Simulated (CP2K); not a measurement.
**CH3AlF2 (SMILES [CH3][Al]([F])[F]) at PM6**

What is the energy difference between two shapes of CH3AlF2 at PM6? 

The results are computed with CP2K 2026.2.

3 further runs of the same task are left out: 3 set aside as unsound or not needed.

## (1) The structure to begin with

CH3AlF2 has 7 atoms, charge 0, and is taken as a singlet. SMILES: `[CH3][Al]([F])[F]`. Geometry: relaxed at PBE0-D4/def2-TZVP.

Bond lengths: C1–Al2 1.926 Å, Al2–F3 1.644 Å, Al2–F4 1.644 Å, C1–H5 1.091 Å, C1–H6 1.093 Å, C1–H7 1.093 Å. Angles: C1–Al2–F3 121.5°, C1–Al2–F4 122.4°, F3–Al2–F4 116.1°, Al2–C1–H5 111.8°, Al2–C1–H6 110.6°, Al2–C1–H7 110.6°, H5–C1–H6 108.4°, H5–C1–H7 108.4°, H6–C1–H7 106.8°.

## (2) Energy and gradient at PM6

molecule.xyz

```xyz
7

C     -0.253600     0.825900    -0.238700
Al     0.293100    -0.956200     0.245500
F      1.513200    -1.219500     1.315500
F     -0.423400    -2.297600    -0.378600
H     -1.075800     0.816000    -0.956100
H     -0.573400     1.384500     0.645100
H      0.581100     1.378900    -0.678200
```

job.py

```python
import numpy as np
from ase.io import read
from ase.calculators.cp2k import CP2K

atoms = read("molecule.xyz")
atoms.set_cell([12.6, 13.7, 12.3])
atoms.center()
template = """
&FORCE_EVAL
  METHOD QS
  &DFT
    # Quickstep
    &QS
      METHOD PM6
      EPS_DEFAULT 1.0E-10
      &SE
        &COULOMB
          CUTOFF [angstrom] 50
          RC_RANGE [angstrom] 0
        &END COULOMB
        &EXCHANGE
          CUTOFF [angstrom] 50
          RC_RANGE [angstrom] 0
        &END EXCHANGE
      &END SE
    &END QS
    &POISSON
      PERIODIC NONE
      POISSON_SOLVER ANALYTIC
    &END POISSON
    # SCF settings
    &SCF
      SCF_GUESS ATOMIC
      EPS_SCF 1.0E-06
      MAX_SCF 150
      ADDED_MOS 2
      &DIAGONALIZATION
        ALGORITHM STANDARD
      &END DIAGONALIZATION
      &MIXING
        METHOD DIRECT_P_MIXING
        ALPHA 0.4
      &END MIXING
    &END SCF
    &PRINT
      &MOMENTS
        PERIODIC F
        REFERENCE COM
        MAX_MOMENT 1
      &END MOMENTS
      &MO ON
        ENERGIES T
        OCCUPATION_NUMBERS T
        NDIGITS 6
        &EACH
          QS_SCF 0
        &END EACH
        ADD_LAST NUMERIC
      &END MO
      &HIRSHFELD OFF
      &END HIRSHFELD
    &END PRINT
  &END DFT
  &SUBSYS
  &END SUBSYS
&END FORCE_EVAL
"""
calculator = CP2K(command="cp2k.psmp -s", label="mol", inp=template, basis_set=None, basis_set_file=None, potential_file=None, pseudo_potential=None, xc=None, cutoff=None, max_scf=None, charge=None, uks=False,
            force_eval_method=None, print_level="LOW", poisson_solver=None, stress_tensor=False)
atoms.calc = calculator
print("E / eV:", round(atoms.get_potential_energy(), 6))
forces = atoms.get_forces()
print(np.array2string(forces, precision=5, suppress_small=True))
print("largest force / (eV/A): %.4f" % np.linalg.norm(forces, axis=1).max())
```

Started as:

```console
$ OMP_NUM_THREADS=1 python job.py
```

The log of the run:

```text
E / eV: -1161.586102
[[ 0.0471   0.04662  0.03708]
 [ 0.04334 -0.19515  0.03907]
 [-0.45835  0.0359  -0.40184]
 [ 0.30637  0.48125  0.26706]
 [-0.01875 -0.15615 -0.01548]
 [-0.00736 -0.1055   0.09219]
 [ 0.08765 -0.10696 -0.0181 ]]
largest force / (eV/A): 0.6299
```

mol.out, shortened:

```text
CP2K| version string:                                       CP2K version 2026.2
[...]
 GLOBAL| Method name                                                        CP2K
[...]
 GLOBAL| Run type                                                   ENERGY_FORCE
[...]
 *** WARNING in qs_kind_types.F:2264 :: Information provided in the input ***
 *** file regarding BASIS for KIND <C> will be ignored!                   ***
 *** WARNING in qs_kind_types.F:2264 :: Information provided in the input ***
 *** file regarding BASIS for KIND <Al> will be ignored!                  ***
 *** WARNING in qs_kind_types.F:2264 :: Information provided in the input ***
 *** file regarding BASIS for KIND <F> will be ignored!                   ***
 *** WARNING in qs_kind_types.F:2264 :: Information provided in the input ***
 *** file regarding BASIS for KIND <H> will be ignored!                   ***
[...]
  *** SCF run converged in    16 steps ***
[...]
 SE_DIPOLE| Moment [Debye]          0.72619154      -2.40552474       0.64409372
 SE_DIPOLE| Derivative [a.u.]       0.00000000       0.00000000       0.00000000
 ENERGY| Total FORCE_EVAL ( QS ) energy [hartree]            -42.687505628178364
[...]
```

Run time: 1.4 s. Hardware: 1 thread of Arm Neoverse N1, shared host; peak memory 0.14 GiB.

## (3) The distorted shape

molecule.xyz

```xyz
7

C     -0.242633     0.813816    -0.262906
Al     0.324525    -0.932390     0.238942
F      1.497204    -1.218553     1.315598
F     -0.389515    -2.300052    -0.362916
H     -1.047748     0.781963    -0.979264
H     -0.567096     1.374774     0.619306
H      0.586560     1.398724    -0.664696
```

calc.py

```python
import numpy as np
from ase.io import read
from ase.calculators.cp2k import CP2K

atoms = read("molecule.xyz")
atoms.set_cell([12.5, 13.7, 12.3])
atoms.center()
template = """
&FORCE_EVAL
   METHOD QS
   &DFT
      &QS
         METHOD PM6
         EPS_DEFAULT 1.0E-10
         &SE
            &COULOMB
               CUTOFF [angstrom] 50
               RC_RANGE [angstrom] 0
            &END COULOMB
            &EXCHANGE
               CUTOFF [angstrom] 50
               RC_RANGE [angstrom] 0
            &END EXCHANGE
         &END SE
      &END QS
      &POISSON
         PERIODIC NONE
         POISSON_SOLVER ANALYTIC
      &END POISSON
      &SCF
         SCF_GUESS ATOMIC
         EPS_SCF 1.0E-06
         MAX_SCF 150
         ADDED_MOS 2
         &DIAGONALIZATION
            ALGORITHM STANDARD
         &END DIAGONALIZATION
         &MIXING
            METHOD DIRECT_P_MIXING
            ALPHA 0.4
         &END MIXING
      &END SCF
      &PRINT
         &MOMENTS
            PERIODIC F
            REFERENCE COM
            MAX_MOMENT 1
         &END MOMENTS
         &MO ON
            ENERGIES T
            OCCUPATION_NUMBERS T
            NDIGITS 6
            &EACH
               QS_SCF 0
            &END EACH
            ADD_LAST NUMERIC
         &END MO
         &HIRSHFELD OFF
         &END HIRSHFELD
      &END PRINT
   &END DFT
   &SUBSYS
   &END SUBSYS
&END FORCE_EVAL
"""
cp2k = CP2K(command="cp2k.psmp -s", label="gas", inp=template, basis_set=None, basis_set_file=None, potential_file=None, pseudo_potential=None, xc=None, cutoff=None, max_scf=None, charge=None, uks=False,
            force_eval_method=None, print_level="LOW", poisson_solver=None, stress_tensor=False)
atoms.calc = cp2k
e = atoms.get_potential_energy()
f = atoms.get_forces()
print(f"energy = {e:.6f} eV")
print("forces (eV/angstrom):")
for s, v in zip(atoms.get_chemical_symbols(), f):
    print(f"{s:2s} {v[0]:10.5f} {v[1]:10.5f} {v[2]:10.5f}")
```

Started as:

```console
$ OMP_NUM_THREADS=1 python calc.py
```

The log of the run:

```text
energy = -1161.571470 eV
forces (eV/angstrom):
C     0.15239    0.63522    0.23222
Al   -0.65944   -1.06457   -0.49710
F     0.33138   -0.07181    0.26598
F     0.42065    0.77327    0.32044
H    -0.26545   -0.09791   -0.26854
H    -0.13978   -0.08659    0.13305
H     0.16026   -0.08761   -0.18606
```

gas.out, shortened:

```text
CP2K| version string:                                       CP2K version 2026.2
[...]
 GLOBAL| Method name                                                        CP2K
[...]
 GLOBAL| Run type                                                   ENERGY_FORCE
[...]
 *** WARNING in qs_kind_types.F:2264 :: Information provided in the input ***
 *** file regarding BASIS for KIND <C> will be ignored!                   ***
 *** WARNING in qs_kind_types.F:2264 :: Information provided in the input ***
 *** file regarding BASIS for KIND <Al> will be ignored!                  ***
 *** WARNING in qs_kind_types.F:2264 :: Information provided in the input ***
 *** file regarding BASIS for KIND <F> will be ignored!                   ***
 *** WARNING in qs_kind_types.F:2264 :: Information provided in the input ***
 *** file regarding BASIS for KIND <H> will be ignored!                   ***
[...]
  *** SCF run converged in    16 steps ***
[...]
 SE_DIPOLE| Moment [Debye]          0.50266054      -2.67578439       0.58092086
 SE_DIPOLE| Derivative [a.u.]       0.00000000       0.00000000       0.00000000
 ENERGY| Total FORCE_EVAL ( QS ) energy [hartree]            -42.686967937807879
[...]
```

It took 1.5 s on 1 thread of Arm Neoverse N1, shared host; peak memory 0.13 GiB.

## (4) Summary of results

Level: PM6.

| quantity | value |
| --- | --- |
| first shape: total energy | -42.68751 Eh |
| first shape: dipole moment | 2.59 D |
| first shape: HOMO energy | -12.04 eV |
| first shape: LUMO energy | 1.78 eV |
| first shape: HOMO–LUMO gap | 13.82 eV |
| first shape: heat of formation | -207.4 kcal/mol |
| distorted shape: total energy | -42.68697 Eh |
| distorted shape: dipole moment | 2.78 D |
| distorted shape: HOMO energy | -12.15 eV |
| distorted shape: LUMO energy | 1.84 eV |
| distorted shape: HOMO–LUMO gap | 14.00 eV |
| distorted shape: heat of formation | -207.0 kcal/mol |
| energy change with the atoms displaced | 0.015 eV |

What this shows: With the atoms displaced the energy rises by 0.01 eV (0.3 kcal/mol). The first shape isn't relaxed at this level, so the change isn't measured from a minimum.
